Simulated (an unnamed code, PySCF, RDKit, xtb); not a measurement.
**TaOF3: ranking a sample of isomers**

Which of a sample of isomers of TaOF3 is the most stable in the gas at 298.15 K, and what are its properties? The sample is small against all isomers, and the most stable one of this formula need not be in it. One structure proposed beforehand is put among the starts (marked given), to see whether the search confirms or beats it.

The funnel: GFN2-xTB relaxations, single points with a density functional, relaxations at PBE0-D4/def2-SVP, harmonic vibrations, and a last energy at a higher level. All values are calculated.

1 further run of the same task is left out (set aside as unsound or not needed).

### Step 1. Drawing up candidates

Isomers were drawn by moving bonds and hydrogen atoms under normal valences; this is a sample, not all of them. O–O, O–halogen and N–halogen bonds and N–N–N chains are not drawn. That gives 1 candidate.

```
label                 SMILES     spin
 c761  [O]=[Ta]([F])([F])[F]  singlet
```

Candidates are built by distance geometry, with a force field where one applies, in up to four conformers (letters a to d). 6 more come from a given structure, shaken or with two atoms exchanged.

### Step 2. Search with GFN2-xTB

All 8 starts are relaxed the same way. One of them, c761b (drawn by moving bonds, embedded by distance geometry and UFF), in full:

Contents of start.xyz:

```xyz
5
c761b
F      1.437661    -0.293674    -3.417086
F     -0.193261     2.613395    -4.286526
F      1.221705     2.337116    -1.193284
O     -1.393392     0.521147    -2.050551
Ta     0.185730     1.280093    -2.691024
```

Command:

```
$ xtb start.xyz --gfn 2 --opt
```

Standard output, cut to the lines that bear on the results:

```text
* xtb version 6.7.1
[...]
          :  # basis functions                  26          :
[...]
          :  # electrons                        32          :
[...]
          :  Hamiltonian                  GFN2-xTB          :
[...]
          :  net charge                          0          :
          :  unpaired electrons                  0          :
[...]
   *** convergence criteria satisfied after 12 iterations ***
[...]
   *** GEOMETRY OPTIMIZATION CONVERGED AFTER 10 ITERATIONS ***
[...]
   *** convergence criteria satisfied after 3 iterations ***
[...]
         ::                     SUMMARY                     ::
         :::::::::::::::::::::::::::::::::::::::::::::::::::::
         :: total energy             -20.398719300049 Eh    ::
         :: gradient norm              0.000168845715 Eh/a0 ::
         :: HOMO-LUMO gap              4.675694714955 eV    ::
         ::.................................................::
         :: SCC energy               -20.434910979161 Eh    ::
         :: -> isotropic ES            0.094557065664 Eh    ::
         :: -> anisotropic ES          0.003162063826 Eh    ::
         :: -> anisotropic XC         -0.001443510189 Eh    ::
         :: -> dispersion             -0.002345022074 Eh    ::
         :: repulsion energy           0.036191679113 Eh    ::
         :: add. restraining           0.000000000000 Eh    ::
         :: total charge              -0.000000000000 e     ::
         :::::::::::::::::::::::::::::::::::::::::::::::::::::
[...]
        16        2.0000           -0.4824449             -13.1280 (HOMO)
        17                         -0.3106163              -8.4523 (LUMO)
[...]
     #   Z          covCN         q      C6AA      α(0)
     1   9          0.659    -0.350    12.935     4.245
     2   9          0.659    -0.350    12.934     4.245
     3   9          0.659    -0.350    12.934     4.245
     4   8          0.722    -0.483    23.466     6.491
     5  73          2.701     1.534   237.749    33.672
[...]
     #   Z sym  total        # sym  WBO       # sym  WBO       # sym  WBO
 ---------------------------------------------------------------------------
     1   9      1.141 --     5      1.005
     2   9      1.141 --     5      1.005
     3   9      1.141 --     5      1.005
     4   8      2.372 --     5      2.180
     5  73      5.193 --     4      2.180     2      1.005     3      1.005
                             1      1.005
 ---------------------------------------------------------------------------
[...]
molecular dipole:
                 x           y           z       tot (Debye)
 q only:        0.282       0.126      -0.117
   full:        1.227       0.551      -0.510       3.656
molecular quadrupole (traceless):
[...]
          | TOTAL ENERGY              -20.398719300049 Eh   |
          | GRADIENT NORM               0.000168845715 Eh/α |
          | HOMO-LUMO GAP               4.675694714955 eV   |
           -------------------------------------------------
[...]
```

Hardware: 2 threads of Arm Neoverse V2, shared host.

### Step 3. Distinct minima at GFN2-xTB

4 of the 8 relaxations converged; 3 ended on a minimum already found. 1 distinct structure remains:

```
label    start           SMILES after     spin  energy (kcal/mol)
 c002  altered  [O]=[Ta]([F])([F])[F]  singlet                0.0
```

### Step 4. Second filter: single points

A choice of the minima (the low ones first, few conformers of a pattern, up to a cap) and the lowest that fell apart get a single point at r2SCAN-D4/def2-SVP on the tight-binding geometry. The lowest singlets are also tried as triplets at the same geometry (label ending in t). The first, c002:

Contents of input.yaml:

```yaml
crystal:
  periodic: [false, false, false]
  atoms:
    - symbol: F
      position_ang: [1.528819, -1.030862, -0.020712]
    - symbol: F
      position_ang: [-1.161602, -0.613270, -1.276651]
    - symbol: F
      position_ang: [-0.768783, -0.062078, 1.644201]
    - symbol: O
      position_ang: [0.434581, 1.620734, -0.373959]
    - symbol: Ta
      position_ang: [0.016885, 0.011776, -0.014278]
basis:
  gaussian:
    orbitals: def2-SVP
hamiltonian:
  xc: {name: r2SCAN}
  dispersion: d4
scf:
  lower_state_search: off
output:
  orbitals: {seedname: orbitals}
```

Command:

```
$ dft run input.yaml --threads 2 --pin off --max-ram 5220MiB --events-out events.jsonl --progress --plain --runs-dir runs
```

Standard output, cut to the lines that bear on the results:

```text
Warning: RAYON_NUM_THREADS=2 ignored (pool sized by the plan → 2); use --threads N
Functional definition: r2SCAN
  name "r2SCAN"
[...]
891 factors; their error is unknown
[...]
mean field -11745.28757360 eV, -431.6313570878 hartree, gradient 5.9e-6 eV, S^2 0.000000; 0 other end points of the search recorded, 0 dependent functions left out
reference -11745.28759579 eV, -431.6313579035 hartree; 24, 24 occupied and 64, 64 virtual orbitals, 891 factors
Total energy: -11745.30867604 eV, -431.6321325883 hartree
Checks for a lower state left out: stability, starts, cluster_reference, orbital_swaps, neighbouring_geometries, increment
```

It took 1.6 s on 2 threads of Arm Neoverse V2, shared host.

Relative energies in kcal/mol, each column from its lowest structure that stays in one piece:

```
label                 SMILES     spin  GFN2-xTB  r2SCAN-D4/def2-SVP
 c002  [O]=[Ta]([F])([F])[F]  singlet       0.0                 0.0
c002t  [O]=[Ta]([F])([F])[F]  triplet         –               147.5
```

### Step 5. Relaxing the best candidates

2 candidates are relaxed at PBE0-D4/def2-SVP (chosen among the lowest in one piece, with other spins of them). The first, c002:

Contents of input.yaml:

```yaml
crystal:
  periodic: [false, false, false]
  atoms:
    - {symbol: F, position_ang: [1.528819, -1.030862, -0.020712]}
    - {symbol: F, position_ang: [-1.161602, -0.613270, -1.276651]}
    - {symbol: F, position_ang: [-0.768783, -0.062078, 1.644201]}
    - {symbol: O, position_ang: [0.434581, 1.620734, -0.373959]}
    - {symbol: Ta, position_ang: [0.016885, 0.011776, -0.014278]}
basis:
  gaussian:
    orbitals: def2-SVP
magnetization:
  spin_polarized: false
hamiltonian:
  xc: {name: PBE0}
  dispersion: d4
scf:
  lower_state_search: off
relax:
  f_tol: 0.003
```

Command:

```
$ dft run input.yaml --threads 2 --pin off --max-ram 5220MiB --events-out events.jsonl --progress --plain --runs-dir runs
```

Standard output, cut to the lines that bear on the results:

```text
Warning: RAYON_NUM_THREADS=2 ignored (pool sized by the plan → 2); use --threads N
[...]
Functional definition: PBE0
  name "PBE0"
[...]
899 factors; integrals over basis functions are off by at most 2.8e-4 eV
[...]
mean field -11738.31686980 eV, -431.3751884483 hartree, gradient 7.8e-6 eV, S^2 0.000000; 0 other end points of the search recorded, 0 dependent functions left out
[...]
reference -11738.31691655 eV, -431.3751901661 hartree; 24, 24 occupied and 64, 64 virtual orbitals, 899 factors
relax step   1: F+E_penalty+E_count = -11738.39546935 eV  Δ(F+E_penalty+E_count) = +0.000e0 eV  max|allowed force component| = 1.258e0 eV/Å  Δτ_max = 0.0000 Å  (15 SCF iters, accepted)
[...]
relax step   4: F+E_penalty+E_count = -11738.49582544 eV  Δ(F+E_penalty+E_count) = -2.319e-4 eV  max|allowed force component| = 1.291e-2 eV/Å  Δτ_max = 0.0045 Å  (22 SCF iters, accepted)
[...]
relax step   5: F+E_penalty+E_count = -11738.49582672 eV  Δ(F+E_penalty+E_count) = -1.279e-6 eV  max|allowed force component| = 2.868e-4 eV/Å  Δτ_max = 0.0002 Å  (13 SCF iters, accepted)
Total energy: -11738.49587351 eV, -431.3817667130 hartree
Atom 0 at     1.596064    -1.021122    -0.031641 Å, force    -0.000082     0.000031     0.000005 eV/Å
Atom 1 at    -1.192006    -0.588344    -1.332959 Å, force     0.000056     0.000010     0.000070 eV/Å
Atom 2 at    -0.785041    -0.017211     1.693632 Å, force     0.000036    -0.000018    -0.000082 eV/Å
Atom 3 at     0.424943     1.583576    -0.365687 Å, force    -0.000074    -0.000287     0.000064 eV/Å
Atom 4 at     0.005940    -0.030600    -0.004744 Å, force     0.000063     0.000265    -0.000057 eV/Å
Dipole moment:    -0.091173    -0.351785     0.078643 e Å
Checks for a lower state left out: stability, starts, cluster_reference, orbital_swaps, neighbouring_geometries, increment
```

It took 6.6 s on 2 threads of Arm Neoverse V2, shared host.

Energy change by step (eV): 0.0000, -0.0969, -0.1001, -0.1004, -0.1004.

After the run. Bond lengths: F1–Ta5 1.874 Å, F2–Ta5 1.874 Å, F3–Ta5 1.874 Å, O4–Ta5 1.706 Å. Angles: F1–Ta5–F2 112.0°, F1–Ta5–F3 112.0°, F1–Ta5–O4 106.8°, F2–Ta5–F3 112.0°, F2–Ta5–O4 106.8°, F3–Ta5–O4 106.8°.

### Step 6. After refinement

```
label     spin  r2SCAN-D4/def2-SVP (kcal/mol)  PBE0-D4/def2-SVP, relaxed (kcal/mol)   time
 c002  singlet                            0.0                                   0.0  6.6 s
c002t  triplet                          147.5                                  91.7   80 s
```

c002: Bond lengths: F1–Ta5 1.874 Å, F2–Ta5 1.874 Å, F3–Ta5 1.874 Å, O4–Ta5 1.706 Å. Angles: F1–Ta5–F2 112.0°, F1–Ta5–F3 112.0°, F1–Ta5–O4 106.8°, F2–Ta5–F3 112.0°, F2–Ta5–O4 106.8°, F3–Ta5–O4 106.8°.

c002t: Bond lengths: F1–Ta5 1.870 Å, F2–Ta5 1.870 Å, F3–Ta5 1.878 Å, O4–Ta5 1.949 Å. Angles: F1–Ta5–F2 145.6°, F1–Ta5–F3 100.5°, F1–Ta5–O4 90.7°, F2–Ta5–F3 100.5°, F2–Ta5–O4 90.7°, F3–Ta5–O4 139.7°.

### Step 7. Harmonic analysis of the finalists

The lowest few in one piece go on as finalists. Harmonic vibrations at PBE0-D4/def2-SVP test each finalist and give the zero-point energy and the thermal terms. The first, c002:

Contents of input.yaml:

```yaml
crystal:
  periodic: [false, false, false]
  atoms:
    - {symbol: F, position_ang: [1.596064, -1.021122, -0.031641]}
    - {symbol: F, position_ang: [-1.192006, -0.588344, -1.332959]}
    - {symbol: F, position_ang: [-0.785041, -0.017211, 1.693632]}
    - {symbol: O, position_ang: [0.424943, 1.583576, -0.365687]}
    - {symbol: Ta, position_ang: [0.005940, -0.030600, -0.004744]}
basis:
  gaussian: {orbitals: def2-SVP}
hamiltonian: {xc: {name: PBE0}, dispersion: d4}
scf: {lower_state_search: "off"}
phonons: {}
```

Command:

```
$ dft run input.yaml --threads 2 --pin off --max-ram 5220MiB --events-out events.jsonl --progress --plain --runs-dir runs
```

Standard output, cut to the lines that bear on the results:

```text
Warning: RAYON_NUM_THREADS=2 ignored (pool sized by the plan → 2); use --threads N
[... 2 set-up lines as earlier in the session ...]
[...]
899 factors; integrals over basis functions are off by at most 3.2e-4 eV
[...]
mean field -11738.41812352 eV, -431.3789094539 hartree, gradient 3.8e-6 eV, S^2 0.000000; 0 other end points of the search recorded, 0 dependent functions left out
[...]
reference -11738.41817031 eV, -431.3789111732 hartree; 24, 24 occupied and 64, 64 virtual orbitals, 899 factors
[...]
899 factors; integrals over basis functions are off by at most 3.2e-4 eV
mean field -11738.41808421 eV, -431.3789080091 hartree, gradient 2.8e-6 eV, S^2 0.000000; 0 other end points of the search recorded, 0 dependent functions left out
[...]
reference -11738.41813099 eV, -431.3789097283 hartree; 24, 24 occupied and 64, 64 virtual orbitals, 899 factors
[...]
899 factors; integrals over basis functions are off by at most 3.2e-4 eV
[...]
mean field -11738.41795561 eV, -431.3789032833 hartree, gradient 2.7e-6 eV, S^2 0.000000; 0 other end points of the search recorded, 0 dependent functions left out
[...]
reference -11738.41800240 eV, -431.3789050026 hartree; 24, 24 occupied and 64, 64 virtual orbitals, 899 factors
Total energy: -11738.49587355 eV, -431.3817667147 hartree
Atom 0 at     1.596064    -1.021122    -0.031641 Å, force    -0.000091     0.000039     0.000005 eV/Å
Atom 1 at    -1.192006    -0.588344    -1.332959 Å, force     0.000061     0.000014     0.000081 eV/Å
Atom 2 at    -0.785041    -0.017211     1.693632 Å, force     0.000038    -0.000019    -0.000093 eV/Å
Atom 3 at     0.424943     1.583576    -0.365687 Å, force    -0.000068    -0.000272     0.000060 eV/Å
Atom 4 at     0.005940    -0.030600    -0.004744 Å, force     0.000060     0.000238    -0.000053 eV/Å
Dipole moment:    -0.091172    -0.351784     0.078643 e Å
Vibrations: 162.58 162.65 190.54 262.14 262.19 708.46 711.29 711.42 1043.70 cm⁻¹, zero-point energy 0.261296 eV
Checks for a lower state left out: stability, starts, cluster_reference, orbital_swaps, neighbouring_geometries, increment
```

Run time: 24 s. Hardware: 2 threads of Arm Neoverse V2, shared host.

### Step 8. Zero-point energy and free-energy terms

At 298.15 K and 1 atm, ideal gas, rigid rotor and harmonic oscillator:

```
label                 SMILES     spin  point group  lowest mode (cm⁻¹)  zero-point (kcal/mol)  G − E (kcal/mol)
 c002  [O]=[Ta]([F])([F])[F]  singlet          C3v                 163                    6.0             -13.1
c002t  [O]=[Ta]([F])([F])[F]  triplet           Cs                 101                    5.0             -16.1
```

### Step 9. Last filter: a higher level

Each finalist gets a single point at CCSD(T)/def2-SVP + MP2/def2-TZVPP - MP2/def2-SVP.

c002, CCSD(T)/def2-SVP:

input.yaml: that of step 7 with these lines changed.

```diff
@@ -10,4 +10,3 @@
   gaussian: {orbitals: def2-SVP}
-hamiltonian: {xc: {name: PBE0}, dispersion: d4}
-scf: {lower_state_search: "off"}
-phonons: {}
+total_charge: 0
+correlation: {method: ccsd_t, frozen_orbitals: {Ta: 0, O: 1, F: 1}}
```

Command:

```
$ dft run input.yaml --threads 2 --pin off --max-ram 5220MiB --events-out events.jsonl --progress --plain --runs-dir runs
```

Standard output, cut to the lines that bear on the results:

```text
Warning: RAYON_NUM_THREADS=2 ignored (pool sized by the plan → 2); use --threads N
Functional definition: HF
  name "HF"
[...]
821 factors; integrals over basis functions are off by at most 6.6e-4 eV
[...]
mean field -11687.68026496 eV, -429.5143275432 hartree, gradient 3.2e-6 eV, S^2 0.000000; 0 other end points of the search recorded, 0 dependent functions left out
4 core orbitals not correlated: weight in the atoms' cores, before any rotation towards them, 1.000 or more for the frozen orbitals, at most 0.000 for the correlated occupied ones
reference -11687.68026496 eV, -429.5143275432 hartree; 20, 20 occupied and 64, 64 virtual orbitals, 821 factors
second order -28.60466776 eV of doubles, -0.00000000 eV of singles
cycle   1  -26.45765731 eV  change     2.1e0 eV  update   2.3e-1
[...]
cycle  11  -27.77859877 eV  change    3.8e-5 eV  update   1.0e-5
perturbative correction -0.90643387 eV, -0.0333108302 hartree
Total energy: -11716.36529760 eV, -430.5684830493 hartree
```

It took 3.9 s on 2 threads of Arm Neoverse V2, shared host.

### Step 10. c002 at MP2/def2-TZVPP

input.yaml: that of step 9 with these lines changed.

```diff
@@ -9,4 +9,3 @@
 basis:
-  gaussian: {orbitals: def2-SVP}
-total_charge: 0
-correlation: {method: ccsd_t, frozen_orbitals: {Ta: 0, O: 1, F: 1}}
+  gaussian: {orbitals: def2-TZVPP}
+correlation: {method: mp2, frozen_orbitals: {Ta: 0, O: 1, F: 1}}
```

Command:

```
$ dft run input.yaml --threads 2 --pin off --max-ram 5220MiB --events-out events.jsonl --progress --plain --runs-dir runs
```

Standard output:

```text
Warning: RAYON_NUM_THREADS=2 ignored (pool sized by the plan → 2); use --threads N
[... 2 set-up lines as earlier in the session ...]
  exchange = exact_x
  correlation = 0
1193 factors; integrals over basis functions are off by at most 8.4e-4 eV
mean field evaluation 1: about -11691.2215 eV, gradient 7.6e1 eV
mean field evaluation 2: about -11691.3734 eV, gradient 7.7e1 eV
mean field evaluation 4: about -11701.2820 eV, gradient 1.1e1 eV
mean field evaluation 8: about -11701.5342 eV, gradient 8.7e-1 eV
mean field evaluation 16: about -11701.5357 eV, gradient 2.8e-6 eV
mean field -11701.53574379 eV, -430.0235069984 hartree, gradient 2.8e-6 eV, S^2 0.000000; 0 other end points of the search recorded, 0 dependent functions left out
4 core orbitals not correlated: weight in the atoms' cores, before any rotation towards them, 1.000 or more for the frozen orbitals, at most 0.000 for the correlated occupied ones
reference -11701.53574379 eV, -430.0235069984 hartree; 20, 20 occupied and 156, 156 virtual orbitals, 1193 factors
second order -38.04446316 eV of doubles, -0.00000000 eV of singles
Total energy: -11739.58020695 eV, -431.4216152320 hartree
```

Run time: 2.5 s. Hardware: 2 threads of Arm Neoverse V2, shared host.

### Step 11. c002t at CCSD(T)/def2-SVP

Contents of input.yaml:

```yaml
crystal:
  periodic: [false, false, false]
  atoms:
    - {symbol: F, position_ang: [1.731032, -0.682032, 0.346728]}
    - {symbol: F, position_ang: [-1.474131, -0.185220, -1.149801]}
    - {symbol: F, position_ang: [-0.844972, -0.588032, 1.632626]}
    - {symbol: O, position_ang: [0.654503, 1.485250, -0.889481]}
    - {symbol: Ta, position_ang: [-0.016531, -0.103666, 0.018528]}
basis:
  gaussian:
    orbitals: def2-SVP
scf:
  omitted_lower_state_checks: [cluster_reference]
correlation:
  method: ccsd_t
  frozen_orbitals: {Ta: 0, O: 1, F: 1}
magnetization:
  spin_polarized: true
  initial_magnetization: 2
```

Command:

```
$ dft run input.yaml --threads 2 --pin off --max-ram 5220MiB --events-out events.jsonl --progress --plain --runs-dir runs
```

Standard output, cut to the lines that bear on the results:

```text
Warning: RAYON_NUM_THREADS=2 ignored (pool sized by the plan → 2); use --threads N
[... 2 set-up lines as earlier in the session ...]
[...]
821 factors; integrals over basis functions are off by at most 5.5e-4 eV
[...]
mean field -11685.42819622 eV, -429.4315655435 hartree, gradient 1.8e-6 eV, S^2 2.008543; 9 other end points of the search recorded, 0 dependent functions left out
4 core orbitals not correlated: weight in the atoms' cores, before any rotation towards them, 1.000 or more for the frozen orbitals, at most 0.000 for the correlated occupied ones
reference -11685.42819622 eV, -429.4315655435 hartree; 21, 19 occupied and 63, 65 virtual orbitals, 821 factors
second order -25.88998218 eV of doubles, -0.00000000 eV of singles
cycle   1  -25.10709730 eV  change    7.8e-1 eV  update   1.8e-1
[...]
cycle  12  -26.07651757 eV  change   -3.5e-5 eV  update   2.3e-5
perturbative correction -0.68789373 eV, -0.0252796285 hartree
Total energy: -11712.19260753 eV, -430.4151395174 hartree
Checks for a lower state left out: cluster_reference
```

Wall time 41 s (2 threads of Arm Neoverse V2, shared host); peak memory 0.86 GiB.

### Step 12. Free energies and the winner

Energies in kcal/mol from c002; G adds the thermal terms to the CCSD(T)/def2-SVP + MP2/def2-TZVPP - MP2/def2-SVP energy. The columns left of the relaxed level are at the tight-binding geometries.

```
label                 SMILES     spin  r2SCAN-D4/def2-SVP  PBE0-D4/def2-SVP  HF/def2-SVP  MP2/def2-SVP  CCSD(T)/def2-SVP + MP2/def2-TZVPP - MP2/def2-SVP     G  share at equilibrium     T1
 c002  [O]=[Ta]([F])([F])[F]  singlet                 0.0               0.0          0.0           0.0                                               0.0   0.0               100.0 %  0.020
c002t  [O]=[Ta]([F])([F])[F]  triplet               147.5              91.7         51.9         114.5                                              98.6  95.6               < 0.1 %  0.023
```

Lowest found: c002, `[O]=[Ta]([F])([F])[F]`, a singlet of point group C3v. Bond lengths: F1–Ta5 1.874 Å, F2–Ta5 1.874 Å, F3–Ta5 1.874 Å, O4–Ta5 1.706 Å. Angles: F1–Ta5–F2 112.0°, F1–Ta5–F3 112.0°, F1–Ta5–O4 106.8°, F2–Ta5–F3 112.0°, F2–Ta5–O4 106.8°, F3–Ta5–O4 106.8°.

```xyz
5

F     1.5961   -1.0211   -0.0316
F    -1.1920   -0.5883   -1.3330
F    -0.7850   -0.0172    1.6936
O     0.4249    1.5836   -0.3657
Ta    0.0059   -0.0306   -0.0047
```

[end of part 1 of 2]
